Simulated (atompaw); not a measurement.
# Francium: generating and testing a PAW (atompaw) potential

Task: generate the file, and judge it by its logarithmic derivatives, its ghosts and its cutoff.

The numbers are computed with atompaw 4.2.0.5 (PBEsol, scalar-relativistic, spin-unpolarised reference atom).

## Step 1: Settings

The settings as typed:

```json
{
  "element": "francium (Fr, Z = 87)",
  "type": "PAW",
  "frozen core": "[Xe] 4f14 5d10",
  "valence charge": "9",
  "reference configuration": "6s2 6p6 7s1 7p0",
  "partial waves": "6s (bound): rc 2.30 bohr; 7s (bound): rc 2.85 bohr; 6p (bound): rc 2.85 bohr; 7p (bound, empty): rc 1.05 bohr; 6d channel at 0.15 Ry: rc 2.85 bohr",
  "local potential": "vpsmatchnc scheme with l = 3 at 0 Ry, radius 2.45 bohr",
  "core correction": "smooth core density matched at 1.55 bohr",
  "augmentation charge": "gaussian compensation charge, radius 2.40 bohr; PAW radius 2.85 bohr; waves and projectors: custom rrkj vanderbiltortho"
}
```

The outer shells as boxes (Hund's rule for the drawing; the calculation is spin-unpolarised):

```
[Xe] core
4f [↑↓][↑↓][↑↓][↑↓][↑↓][↑↓][↑↓]
5d [↑↓][↑↓][↑↓][↑↓][↑↓]
6s [↑↓]
6p [↑↓][↑↓][↑↓]
7s [↑ ]
7p [  ][  ][  ]
```

An earlier all-electron run gives the scale for the radii.

All-electron outer shells of the reference configuration (PBEsol, scalar-relativistic, ld1.x):

```csv
shell,level (eV),outermost node (bohr),outermost maximum (bohr)
5d,-57.61,0.47,0.90
6s,-28.53,0.88,1.58
6p,-12.24,1.01,1.93
7s,-2.17,2.12,4.58
7p,-0.58,2.81,6.92
6d,-0.21,1.29,4.75
```

## Step 2: Generation

Input file Fr.input:

```
Fr 87
GGA-PBESOL scalarrelativistic loggrid 2001 logderivrange -4 5 226
7 7 5 4 0 0
7 0 1
7 1 0
0 0 0
c
c
c
c
c
v
v
c
c
c
c
v
v
c
c
c
c
2
2.85 2.40 2.45 1.55
n
n
y
0.15
n
custom rrkj vanderbiltortho gaussian
3 0 vpsmatchnc
2.30
2.85
2.85
1.05
2.85
PWSCFOUT
UPFDX 0.0125d0 UPFXMIN -7.d0 UPFZMESH 87.d0
END
```

On the command line:

```console
$ atompaw < Fr.input > Fr.log
```

The output, the file Fr (summary file):

```text
 Completed calculations for Fr (AE)

 Exchange-correlation type: GGA, Perdew-Burke-Ernzerhof modified (PBEsol)

 Radial integration grid is logarithmic 
 r0 =   7.9439872E-05 h =   6.9112689E-03   n =      2001 rmax =   8.0000000E+01

 Scalar relativistic calculation

 AEatom converged in  43 iterations
   nz     =  87.00
   delta  =       5.631309743722E-14

 All Electron Orbital energies:         
  n  l      occupancy      energy
  1  0      2.0000000E+00 -7.4517864E+03
  2  0      2.0000000E+00 -1.3632264E+03
  3  0      2.0000000E+00 -3.3625420E+02
  4  0      2.0000000E+00 -8.1325029E+01
  5  0      2.0000000E+00 -1.6301257E+01
  6  0      2.0000000E+00 -2.0971302E+00
  7  0      1.0000000E+00 -1.5949086E-01
  2  1      6.0000000E+00 -1.1519427E+03
  3  1      6.0000000E+00 -2.7674024E+02
  4  1      6.0000000E+00 -6.1854053E+01
  5  1      6.0000000E+00 -1.0547331E+01
  6  1      6.0000000E+00 -8.9994157E-01
  7  1      0.0000000E+00 -4.2678021E-02
  3  2      1.0000000E+01 -2.2075850E+02
  4  2      1.0000000E+01 -4.0805004E+01
  5  2      1.0000000E+01 -4.2346177E+00
  4  3      1.4000000E+01 -1.7950087E+01

 Total energy
   Total                    :   -48504.84343720087782

 ---
 Completed calculations for Fr (SC)

 Exchange-correlation type: GGA, Perdew-Burke-Ernzerhof modified (PBEsol)

 Radial integration grid is logarithmic 
 r0 =   7.9439872E-05 h =   6.9112689E-03   n =      2001 rmax =   8.0000000E+01

 Scalar relativistic calculation

 SCatom converged in   6 iterations
   nz     =  87.00
   delta  =       7.635404257269E-15

 Valence Electron Orbital energies:         
  n  l      occupancy      energy
   6  0      2.0000000E+00 -2.0971302E+00
   7  0      1.0000000E+00 -1.5949087E-01
   6  1      6.0000000E+00 -8.9994157E-01
   7  1      0.0000000E+00 -4.2678022E-02

 Total energy
   Total                    :   -48504.84343721034384
   Valence                  :     -873.10200515088854

 PAW parameters: 
       lmax =            2
         rc =    2.8598473431756375     
        irc =         1519
   rc_shape =    2.4060376977547575     
    rc_vloc =    2.4564464420269938     
    rc_core =    1.5566768608538994     
   Vloc: VPS match (norm-conservation) with l= 3;e=   0.0000E+00
   Projector type: RRKJ pseudization + Vanderbilt ortho.
   Gaussian compensation charge shape with gausstol =   1.0000E-04

 Number of basis functions     5
 No.   n  nodes  l      Energy         Cp coeff         Occ
  1    6    5    0   -0.2097130E+01 -0.1457661E+02  0.2000000E+01
  2    7    6    0   -0.1594909E+00 -0.6919105E+02  0.1000000E+01
  3    6    4    1   -0.8999416E+00  0.4318622E+00  0.6000000E+01
  4    7    5    1   -0.4267802E-01  0.3668591E+02  0.0000000E+00
  5  999    3    2    0.1500000E+00  0.1124916E+01  0.0000000E+00

 Eigenvalues of overlap operator (in the basis of projectors):
    1        2.26112485E-02
    2        3.55619398E-02
    3        2.83760147E+00
    4        5.98308897E+01
    5        2.71666919E+03

 Orbital leakage outside PAW augmentation regions
   orb  is_core?  %out_of_sphere
   1 0    T           0.00
   2 0    T           0.00
   3 0    T           0.00
   4 0    T           0.00
   5 0    T           0.00
   6 0    F           4.55
   7 0    F          94.53
   2 1    T           0.00
   3 1    T           0.00
   4 1    T           0.00
   5 1    T           0.00
   6 1    F          19.97
   7 1    F          97.87
   3 2    T           0.00
   4 2    T           0.00
   5 2    T           0.06
   4 3    T           0.00

 Summary of PAW energies
   Total valence energy     :   -873.10201873219171
   Smooth energy            :     33.63425039459133
   One center               :   -906.73626912678299
   Smooth kinetic           :     13.13678597868972
   Vloc energy              :    -10.65685214961637
   Smooth exch-corr         :    -26.46023649961297
   One-center xc            :   -816.97842897715725
```

It took 47 s on 1 thread, shared host.

Partial waves on a coarse radial grid (AE all-electron, PS pseudo):

```tsv
r (bohr)	7p AE	7p PS	6p AE	6p PS
0.110	-0.0373	-0.0105	-0.1756	0.0081
0.219	0.0289	-0.0375	0.1354	0.0318
0.329	0.0481	-0.0706	0.2274	0.0703
0.438	-0.0068	-0.0968	-0.0286	0.1215
0.548	-0.0607	-0.1077	-0.2831	0.1840
0.658	-0.0818	-0.0999	-0.3877	0.2548
0.767	-0.0716	-0.0762	-0.3474	0.3301
0.877	-0.0411	-0.0416	-0.2128	0.4082
0.987	-0.0019	-0.0019	-0.0351	0.4855
1.096	0.0375	0.0375	0.1474	0.5583
1.206	0.0731	0.0731	0.3163	0.6253
1.315	0.1016	0.1016	0.4582	0.6833
1.425	0.1230	0.1230	0.5722	0.7315
1.535	0.1368	0.1368	0.6574	0.7682
1.644	0.1438	0.1438	0.7160	0.7928
1.754	0.1448	0.1448	0.7526	0.8058
1.863	0.1407	0.1407	0.7702	0.8074
1.973	0.1323	0.1323	0.7726	0.7988
2.083	0.1205	0.1205	0.7628	0.7813
2.192	0.1061	0.1061	0.7440	0.7567
2.302	0.0895	0.0895	0.7181	0.7263
2.412	0.0713	0.0713	0.6873	0.6920
2.521	0.0523	0.0523	0.6535	0.6558
2.631	0.0323	0.0323	0.6174	0.6182
2.740	0.0122	0.0122	0.5807	0.5808
2.850	-0.0083	-0.0083	0.5435	0.5435
```

## Step 3: Scattering by logarithmic derivatives

Taken from the files of the generation run. The phase is arctan(r·u′/u) with u = r·R, unwrapped, with energies in Ry. A pole is an energy at which the radial function vanishes at the test radius. The pseudo phase is shifted by a multiple of π to meet the all-electron one at the reference energy. Levels narrower than the energy grid can be missing from the poles. Where the grid stepped over a known ghost or core level, its pole and its step of π were put in at the level's energy. The last column is the largest difference on the grid between −1 and +1 Ry.

| channel | radius (bohr) | reference (Ry) | poles AE | poles PS | window around the reference with phases within 0.05 rad (Ry) | largest difference near zero (rad) |
| --- | --- | --- | --- | --- | --- | --- |
| s | 2.86 | -0.16 | -1.80, 4.75 | -1.80 | below 1.1 | 0.014 |
| p | 2.86 | -0.04 | -0.13 | -0.66, -0.13 | -0.7 to 2.6 | 3.142 |
| d | 2.86 | 0.15 | 2.23 | 0.54, 2.34 | below 0.4 | 3.081 |

Phases (rad) along the scan:

```tsv
E (Ry)	p AE	p PS	s AE	s PS
-4.00	1.366	4.508	1.346	1.351
-3.52	1.345	4.487	1.311	1.316
-3.04	1.316	4.457	1.241	1.245
-2.56	1.269	4.410	0.967	0.974
-2.08	1.181	4.322	-1.308	-1.308
-1.60	0.939	4.080	-1.642	-1.641
-1.12	-0.377	2.764	-1.736	-1.736
-0.64	-1.363	-1.362	-1.807	-1.806
-0.16	-1.563	-1.563	-1.890	-1.890
0.32	-1.656	-1.656	-2.024	-2.023
0.80	-1.726	-1.726	-2.317	-2.303
1.28	-1.802	-1.800	-3.115	-3.031
1.76	-1.909	-1.905	-4.021	-3.933
2.24	-2.119	-2.105	-4.363	-4.307
2.72	-2.705	-2.644	-4.508	-4.465
3.20	-3.808	-3.733	-4.587	-4.549
3.68	-4.291	-4.259	-4.638	-4.602
4.16	-4.468	-4.450	-4.676	-4.639
4.64	-4.557	-4.545	-4.706	-4.667
```

## Step 4: Plane-wave convergence, by spherical Bessel functions

This step uses the generator's waves and projectors in a separate script. Basis: spherical Bessel functions vanishing at 20 bohr, q² up to the cutoff; potential fixed at the reference.

All-electron valence levels (Ry): 6s -2.0971, 7s -0.1595, 6p -0.8999, 7p -0.0427. The lowest levels of each channel (Ry) by cutoff; the last column sums, over occupied levels, occupation times the distance from the level at 400 Ry. A positive value at high cutoff is not a bound level.

```tsv
cutoff (Ry)	s #1	s #2	s #3	p #1	p #2	p #3	d #1	f #1	Σ f·Δε (mRy)
8	-2.0968	-0.1607	0.0119	-0.8980	-0.0416	0.0648	-0.0141	0.0803	13.7
10	-2.0970	-0.1650	0.0074	-0.8997	-0.0418	0.0647	-0.0143	0.0803	7.3
12	-3.8440	-2.0970	-0.1594	-0.8999	-0.0418	0.0647	-0.0143	0.0803	0.9
15	-5.1851	-2.0970	-0.1594	-0.8999	-0.0418	0.0647	-0.0143	0.0803	0.7
18	-5.7289	-2.0970	-0.1595	-0.8999	-0.0418	0.0647	-0.0143	0.0802	0.3
400	-6.2262	-2.0971	-0.1595	-0.9000	-0.6575	-0.0417	-0.0144	0.0802	0.0
```

The sum stays within 10 mRy from 10 Ry and within 1 mRy from 12 Ry. The sum leaves out empty levels, which can need more. Ghost test: ghost states, bound below the all-electron valence or empty levels of the same l: s at -84.7 eV, p at -8.9 eV.

## Step 5: What came out

```
                                                quantity                              value
               cutoffs for 10 and 1 mRy, occupied levels                    10 Ry and 12 Ry
                                            bound ghosts      s at -84.71 eV, p at -8.95 eV
largest phase difference near zero energy, channels read                          3.142 rad
         lowest eigenvalue of the overlap (Bessel basis)                          0.004 (p)
        share of valence orbitals outside the PAW sphere  6s 5 %, 7s 95 %, 6p 20 %, 7p 98 %
                                                UPF file                            written
```

What this shows: A bound ghost (s, p) makes it unfit for use: electrons can fall into a state that the atom doesn't have. The overlap operator is nearly singular (0.004). The potential is soft on the atom at that tolerance: the looser tolerance needs 10 Ry. Near zero energy the largest phase difference among the channels read is 3.14 rad, in the p channel. A step near π is an extra or missing state, not a misfit of shape. The pseudo curves have poles with no partner nearby in the atom's: p at -0.66 Ry, d at 0.54 Ry. At positive energy that is a spurious or a displaced resonance. All of this concerns the isolated atom, not yet a solid.
